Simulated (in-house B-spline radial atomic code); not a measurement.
# Lv¹¹⁰⁺: excited configurations in jj coupling

Wanted: excitation energies of Lv¹¹⁰⁺ as differences of total energies (ΔSCF).

Method: Dirac-Hartree-Fock, average of configuration, Fermi nucleus, basis-set limit. Code: in-house B-spline radial atomic code version 1.

## Step 1: The atom as given

```
element       : livermorium (Z = 116)
charge        : +110
electrons     : 6
configuration : 1s2 2s2 2p-2
Hamiltonian   : Dirac-Coulomb
nucleus       : Fermi, rms radius 6.123 fm
```

In configurations, a minus sign after the shell means j = l − 1/2 and a plus sign j = l + 1/2; the count of electrons follows.

The configuration is taken from the isoelectronic series, and need not be the lowest at this charge.

Settings, as recorded:

```ini
Z = 116
electrons = 6.0
configuration = 1s2 2s2 2p-2
hamiltonian = dirac
method = hf
spin_polarised = False
nucleus = fermi
rms_radius = 6.122588435307758
mass_number = 293
atomic_mass = 293.204583
speed_of_light = 137.035999084
```

The reference is known from an earlier run: -26047.790316 hartree in all. Up to eight levels, counted from the top:

| orbital | occupation | energy (eV) | <r> (bohr) |
| --- | --- | --- | --- |
| 1s1/2 | 2 | -228709.8 | 0.009128 |
| 2s1/2 | 2 | -58939.0 | 0.03668 |
| 2p1/2 | 2 | -58528.4 | 0.02796 |

## Step 2: 1s2 2s1 2p-1 2p+1 4f-1

The settings differ from step 1 so:

```diff
@@ -2,3 +2,3 @@
 electrons = 6.0
-configuration = 1s2 2s2 2p-2
+configuration = 1s2 2s1 2p-1 2p+1 4f-1
 hamiltonian = dirac
```

The program writes no log. Results of the run, from its result record (rounded, main fields):

```text
{
  "status": "converged",
  "iterations": 6,
  "energy [hartree]": {"total": -23757.6795485, "kinetic": 41121.6921984, "nuclear": -65323.6603714, "coulomb": 567.867936179, "exact_exchange": -123.579311721},
  "breit [hartree]": {"gaunt": 42.32678, "retardation": -1.915305, "frequency_dependence": -0.4850875},
  "qed [hartree]": {"uehling": -34.11135, "wichmann_kroll": 2.190362},
  "recoil [hartree]": 0.03448599,
  "orbitals [hartree, bohr; first row names the columns]": [
    ["name", "occ", "eps", "<r>"],
    ["1s1/2", 2.0, -8450.3966, 0.0091195],
    ["2s1/2", 1.0, -2188.9598, 0.03649],
    ["2p1/2", 1.0, -2178.2615, 0.027738],
    ["2p3/2", 1.0, -1650.6784, 0.041017],
    ["4f5/2", 1.0, -394.69798, 0.15545]
  ],
  "sum_r [bohr^k]": {"-1": 564.2215, "1": 0.2789347, "2": 0.03196186},
  "energy_minus_base [hartree]": 2290.11077
}
```

Wall time 0.32 s (1 thread, shared host).

energy_minus_base is the energy less that of the reference run.

## Step 3: 1s2 2s1 2p-1 2p+1 6p+1

The settings differ from step 2 so:

```diff
@@ -2,3 +2,3 @@
 electrons = 6.0
-configuration = 1s2 2s1 2p-1 2p+1 4f-1
+configuration = 1s2 2s1 2p-1 2p+1 6p+1
 hamiltonian = dirac
```

Results of the run:

```text
{
  "status": "converged",
  "iterations": 11,
  "energy [hartree]": {"total": -23542.6918369, "kinetic": 40903.3841656, "nuclear": -64869.9564496, "coulomb": 547.532592436, "exact_exchange": -123.652145377},
  "breit [hartree]": {"gaunt": 42.42673, "retardation": -1.943992, "frequency_dependence": -0.5094859},
  "qed [hartree]": {"uehling": -34.11149, "wichmann_kroll": 2.190459},
  "recoil [hartree]": 0.033998,
  "orbitals [hartree, bohr; first row names the columns]": [
    ["name", "occ", "eps", "<r>"],
    ["1s1/2", 2.0, -8454.3591, 0.0091196],
    ["2s1/2", 1.0, -2193.1248, 0.036491],
    ["2p1/2", 1.0, -2182.3541, 0.02774],
    ["2p3/2", 1.0, -1651.83, 0.041636],
    ["6p3/2", 1.0, -182.78416, 0.45159]
  ],
  "sum_r [bohr^k]": {"-1": 560.3102, "1": 0.5756948, "2": 0.2351933},
  "energy_minus_base [hartree]": 2505.09848
}
```

Wall time 0.38 s (1 thread, shared host).

## Step 4: Run with 1s2 2s2 2p-1 4f+1

The settings differ from step 3 so:

```diff
@@ -2,3 +2,3 @@
 electrons = 6.0
-configuration = 1s2 2s1 2p-1 2p+1 6p+1
+configuration = 1s2 2s2 2p-1 4f+1
 hamiltonian = dirac
```

Results of the run:

```text
{
  "status": "converged",
  "iterations": 7,
  "energy [hartree]": {"total": -24286.159341, "kinetic": 43535.4990818, "nuclear": -68281.7640062, "coulomb": 613.129086066, "exact_exchange": -153.023502741},
  "breit [hartree]": {"gaunt": 44.17595, "retardation": -1.637857, "frequency_dependence": 0.2841519},
  "qed [hartree]": {"uehling": -37.23126, "wichmann_kroll": 2.370878},
  "recoil [hartree]": 0.03758486,
  "orbitals [hartree, bohr; first row names the columns]": [
    ["name", "occ", "eps", "<r>"],
    ["1s1/2", 2.0, -8444.9144, 0.0091172],
    ["2s1/2", 2.0, -2184.9583, 0.036528],
    ["2p1/2", 1.0, -2177.1966, 0.027772],
    ["4f7/2", 1.0, -389.11173, 0.15913]
  ],
  "sum_r [bohr^k]": {"-1": 589.8326, "1": 0.2781937, "2": 0.03276806},
  "energy_minus_base [hartree]": 1761.63098
}
```

It took 0.21 s on 1 thread, shared host.

## Step 5: Configuration 1s2 2s1 2p-2 3d-1

The settings differ from step 4 so:

```diff
@@ -2,3 +2,3 @@
 electrons = 6.0
-configuration = 1s2 2s2 2p-1 4f+1
+configuration = 1s2 2s1 2p-2 3d-1
 hamiltonian = dirac
```

Results of the run:

```text
{
  "status": "converged",
  "iterations": 7,
  "energy [hartree]": {"total": -24609.9778494, "kinetic": 44040.8660081, "nuclear": -69175.1934168, "coulomb": 682.138081897, "exact_exchange": -157.788522636},
  "breit [hartree]": {"gaunt": 49.76868, "retardation": -2.004394, "frequency_dependence": 0.3560804},
  "qed [hartree]": {"uehling": -35.12436, "wichmann_kroll": 2.268791},
  "recoil [hartree]": 0.02969214,
  "orbitals [hartree, bohr; first row names the columns]": [
    ["name", "occ", "eps", "<r>"],
    ["1s1/2", 2.0, -8426.0292, 0.0091276],
    ["2s1/2", 1.0, -2178.0103, 0.036572],
    ["2p1/2", 2.0, -2163.7395, 0.027853],
    ["3d3/2", 1.0, -728.08051, 0.085658]
  ],
  "sum_r [bohr^k]": {"-1": 597.4497, "1": 0.1961898, "2": 0.01248639},
  "energy_minus_base [hartree]": 1437.81247
}
```

Wall time 0.18 s (1 thread, shared host).

## Step 6: 1s2 2s1 2p-1 2p+1 3s1

The settings differ from step 5 so:

```diff
@@ -2,3 +2,3 @@
 electrons = 6.0
-configuration = 1s2 2s1 2p-2 3d-1
+configuration = 1s2 2s1 2p-1 2p+1 3s1
 hamiltonian = dirac
```

Results of the run:

```text
{
  "status": "converged",
  "iterations": 16,
  "energy [hartree]": {"total": -24253.9163369, "kinetic": 42235.2791825, "nuclear": -66965.9540833, "coulomb": 602.449588261, "exact_exchange": -125.691024342},
  "breit [hartree]": {"gaunt": 43.45325, "retardation": -2.083317, "frequency_dependence": -0.4657335},
  "qed [hartree]": {"uehling": -34.9962, "wichmann_kroll": 2.241051},
  "recoil [hartree]": 0.0353623,
  "orbitals [hartree, bohr; first row names the columns]": [
    ["name", "occ", "eps", "<r>"],
    ["1s1/2", 2.0, -8442.011, 0.0091215],
    ["2s1/2", 1.0, -2038.4808, 0.034276],
    ["2p1/2", 1.0, -2171.9967, 0.027764],
    ["2p3/2", 1.0, -1645.5715, 0.041062],
    ["3s1/2", 1.0, -1037.0869, 0.093692]
  ],
  "sum_r [bohr^k]": {"-1": 578.4109, "1": 0.2150375, "2": 0.01470928},
  "energy_minus_base [hartree]": 1793.87398
}
```

Run time: 0.45 s. Hardware: 1 thread, shared host.

## Step 7: 1s2 2s2 2p-1 2p+1

The settings differ from step 6 so:

```diff
@@ -2,3 +2,3 @@
 electrons = 6.0
-configuration = 1s2 2s1 2p-1 2p+1 3s1
+configuration = 1s2 2s2 2p-1 2p+1
 hamiltonian = dirac
```

Results of the run:

```text
{
  "status": "converged",
  "iterations": 7,
  "energy [hartree]": {"total": -25533.9718438, "kinetic": 44901.7067756, "nuclear": -70986.0213783, "coulomb": 709.777036, "exact_exchange": -159.434277141},
  "breit [hartree]": {"gaunt": 47.27988, "retardation": -2.396498, "frequency_dependence": -0.4182491},
  "qed [hartree]": {"uehling": -37.2032, "wichmann_kroll": 2.370864},
  "recoil [hartree]": 0.03772603,
  "orbitals [hartree, bohr; first row names the columns]": [
    ["name", "occ", "eps", "<r>"],
    ["1s1/2", 2.0, -8422.5594, 0.0091202],
    ["2s1/2", 2.0, -2171.0659, 0.03662],
    ["2p1/2", 1.0, -2159.416, 0.027864],
    ["2p3/2", 1.0, -1636.9626, 0.041191]
  ],
  "sum_r [bohr^k]": {"-1": 613.1437, "1": 0.1605351, "2": 0.006666417},
  "energy_minus_base [hartree]": 513.818472
}
```

Wall time 0.23 s (1 thread, shared host).

Radial density 4πr²n(r) and radial functions P(r) = rR(r):

| r (bohr) | 4πr²n | 2s1/2 | 2p3/2 |
| --- | --- | --- | --- |
| 0.000625 | 54.72 | 1.9593 | 0.0220 |
| 0.000833 | 72.68 | 2.2274 | 0.0366 |
| 0.00111 | 94.32 | 2.4953 | 0.0606 |
| 0.00148 | 119.2 | 2.7434 | 0.0999 |
| 0.00197 | 145.7 | 2.9397 | 0.1631 |
| 0.00262 | 170.7 | 3.0386 | 0.2634 |
| 0.00349 | 189.8 | 2.9779 | 0.4215 |
| 0.00464 | 197.0 | 2.6816 | 0.6616 |
| 0.00618 | 187.7 | 2.0602 | 1.0192 |
| 0.00823 | 161.8 | 1.0493 | 1.5251 |
| 0.0110 | 127.8 | -0.3742 | 2.2062 |
| 0.0146 | 102.5 | -2.0306 | 3.0079 |
| 0.0194 | 96.16 | -3.6620 | 3.8417 |
| 0.0259 | 101.5 | -4.8227 | 4.4989 |
| 0.0344 | 94.57 | -5.0263 | 4.6665 |
| 0.0459 | 63.17 | -4.1455 | 4.1265 |
| 0.0611 | 26.46 | -2.6042 | 2.9544 |
| 0.0813 | 6.077 | -1.1641 | 1.5981 |
| 0.108 | 0.6596 | -0.3378 | 0.5992 |
| 0.144 | 0.02609 | -0.0539 | 0.1345 |

On the record's full grid the radial density has clear maxima near r = 0.0046, 0.026 bohr.

X-ray form factor of the spherical density:

| sinθ/λ (1/Å) | f (electrons) |
| --- | --- |
| 0 | 6.000 |
| 0.1 | 6.000 |
| 0.2 | 5.998 |
| 0.3 | 5.996 |
| 0.4 | 5.992 |
| 0.6 | 5.982 |
| 0.8 | 5.969 |
| 1 | 5.951 |
| 1.4 | 5.905 |
| 1.8 | 5.844 |
| 2.5 | 5.706 |
| 4 | 5.295 |
| 6 | 4.602 |

## Step 8: The excitation energies

| net move | configuration | energy above the reference (eV) | largest <r> (bohr) |
| --- | --- | --- | --- |
| 2p1/2 → 2p3/2 | 1s2 2s2 2p-1 2p+1 | 13981.7 | 0.0412 |
| 2s → 3d3/2 | 1s2 2s1 2p-2 3d-1 | 39124.9 | 0.0857 |
| 2p1/2 → 4f7/2 | 1s2 2s2 2p-1 4f+1 | 47936.4 | 0.159 |
| 2p1/2, 2s → 2p3/2, 3s | 1s2 2s1 2p-1 2p+1 3s1 | 48813.8 | 0.0937 |
| 2p1/2, 2s → 2p3/2, 4f5/2 | 1s2 2s1 2p-1 2p+1 4f-1 | 62317.1 | 0.155 |
| 2p1/2, 2s → 2p3/2, 6p3/2 | 1s2 2s1 2p-1 2p+1 6p+1 | 68167.2 | 0.452 |

What this shows: The lowest of them is 2p1/2 → 2p3/2 at 13981.7 eV and the highest 2p1/2, 2s → 2p3/2, 6p3/2 at 68167.2 eV. 2 of them lie more than 2 % above the ionisation threshold that Koopmans' theorem gives (58528.4 eV), where such states can decay by emitting an electron. Two partly filled shells share a symmetry and can mix in the average, which may lower the energy, for: 2p1/2, 2s → 2p3/2, 3s; 2p1/2, 2s → 2p3/2, 6p3/2. These are averages over configurations, without correlation, not spectroscopic levels.
